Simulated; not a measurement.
**CH4FGe: single point in a Gaussian basis**

A script is to give a single point in a Gaussian basis; the system is CH4FGe. SMILES: [CH2][GeH2][F].

All numbers are computed with an electronic-structure code, driven from Python. Level of theory: CAM-B3LYP/def2-SVP.

## Step 1: The system

Bond lengths: C1–Ge2 1.887 Å, Ge2–F3 1.753 Å, C1–H4 1.072 Å, C1–H5 1.140 Å, Ge2–H6 1.565 Å, Ge2–H7 1.571 Å. Angles: C1–Ge2–F3 108.1°, C1–Ge2–H6 110.2°, C1–Ge2–H7 109.3°, F3–Ge2–H6 110.3°, F3–Ge2–H7 110.2°, H6–Ge2–H7 108.6°, Ge2–C1–H4 111.4°, Ge2–C1–H5 111.4°, H4–C1–H5 110.6°.

The script reads ch4fge.xyz:

```xyz
7

C    -0.80080    0.39040   -0.80240
Ge    0.62110   -0.05030    0.35770
F     0.14150   -1.44640    1.30350
H    -1.00560   -0.40530   -1.49050
H    -1.74120    0.66920   -0.22080
H     0.94590    1.15750    1.29810
H     1.90040   -0.38310   -0.49130
```

## Step 2: The code

Contents of ch4fge_energy.py:

```python
# -*- coding: utf-8 -*-
"""Single point of CH4FGe."""

import dft as az
import numpy as np
import pandas as pd


def main():
    geometry = az.Crystal.molecule_from_extxyz("ch4fge.xyz")

    calculation = geometry.calculation()
    calculation = calculation.basis(gaussian="def2-SVP").functional("CAM-B3LYP")
    calculation = calculation.spin("collinear", total=1)
    calculation = calculation.forces()
    out = calculation.run(threads=1, pin="off")
    report = out.report

    for key in ("converged", "free_energy_ev", "reference_energy_ev", "n_frozen", "n_occupied", "n_virtual"):
        print(f"{key:22s} {report[key]}")

    symbols = [site.symbol for site in geometry.cartesian_sites]
    print("forces (eV/A)")
    for symbol, f in zip(symbols, report["forces_ev_ang"]):
        print(f"  {symbol:2s} {f[0]:9.4f} {f[1]:9.4f} {f[2]:9.4f}")

    charges = report["charge_distribution"]
    table = pd.DataFrame({"atom": symbols, "mulliken": charges["mulliken_charges_e"], "lowdin": charges["lowdin_charges_e"]})
    print(table.round(3).to_string())
    print("dipole (e A):", np.round(charges["dipole_moment_e_ang"], 4) + 0.0)


if __name__ == "__main__":
    main()
```

## Step 3: The calls as engine input

The package turns the script's settings into the engine's input:

```yaml
crystal:
  periodic: [false, false, false]
  atoms:
    - { symbol: C, position_ang: [-0.8008, 0.3904, -0.8024] }
    - { symbol: Ge, position_ang: [0.6211, -0.0503, 0.3577] }
    - { symbol: F, position_ang: [0.1415, -1.4464, 1.3035] }
    - { symbol: H, position_ang: [-1.0056, -0.4053, -1.4905] }
    - { symbol: H, position_ang: [-1.7412, 0.6692, -0.2208] }
    - { symbol: H, position_ang: [0.9459, 1.1575, 1.2981] }
    - { symbol: H, position_ang: [1.9004, -0.3831, -0.4913] }
basis:
  gaussian:
    orbitals: def2-SVP
hamiltonian:
  xc: cam_b3lyp
magnetization:
  spin_polarized: true
  initial_magnetization: 1.0
output:
  forces: true
```

## Step 4: The run

Run with:

```sh
> python ch4fge_energy.py
```

The log of the run:

```text
converged              True
free_energy_ev         -60327.821405976574
reference_energy_ev    -60327.821405976574
n_frozen               0
n_occupied             [26, 25]
n_virtual              [54, 55]
forces (eV/A)
  C    -1.8050   -0.2371    1.8612
  Ge    1.5845    0.8020    0.0632
  F     0.1162    0.3036   -0.1933
  H    -0.2534   -0.2873   -1.1684
  H     0.9455    0.1919   -1.0184
  H    -0.1521   -0.5837   -0.0170
  H    -0.4358   -0.1893    0.4728
  atom  mulliken  lowdin
0    C    -0.200   0.013
1   Ge     0.643   0.116
2    F    -0.388  -0.036
3    H     0.065  -0.002
4    H     0.076   0.029
5    H    -0.098  -0.060
6    H    -0.099  -0.060
dipole (e A): [-0.0602  0.2339 -0.2319]
```

Run time: 5.4 s. Hardware: 1 thread of Arm Neoverse V2, shared host; peak memory 0.34 GiB.

## Step 5: Size and end state of the run

From the engine's report, whether the script printed it or not:

```
             item         value
SCF cycles in all            21
         orbitals            80
total energy (eV)  -60327.82141
```

## Step 6: Outcome

| quantity | value |
| --- | --- |
| total energy | -60327.8214 eV |
| largest force | 2.604 eV/Å |
| dipole moment | 1.61 D |
| <S²> of the mean field (pure state) | 0.753 (0.75) |

Forces reach 2.60 eV/Å, so the atoms aren't at rest. What to keep in mind:
- The geometry is a force-field or estimated start, not a minimum of this method, and the basis set is short of its limit.
- The Löwdin charges here are taken after orthogonalising the functions within each atom; they differ from plain Löwdin charges, and their signs can be unphysical.
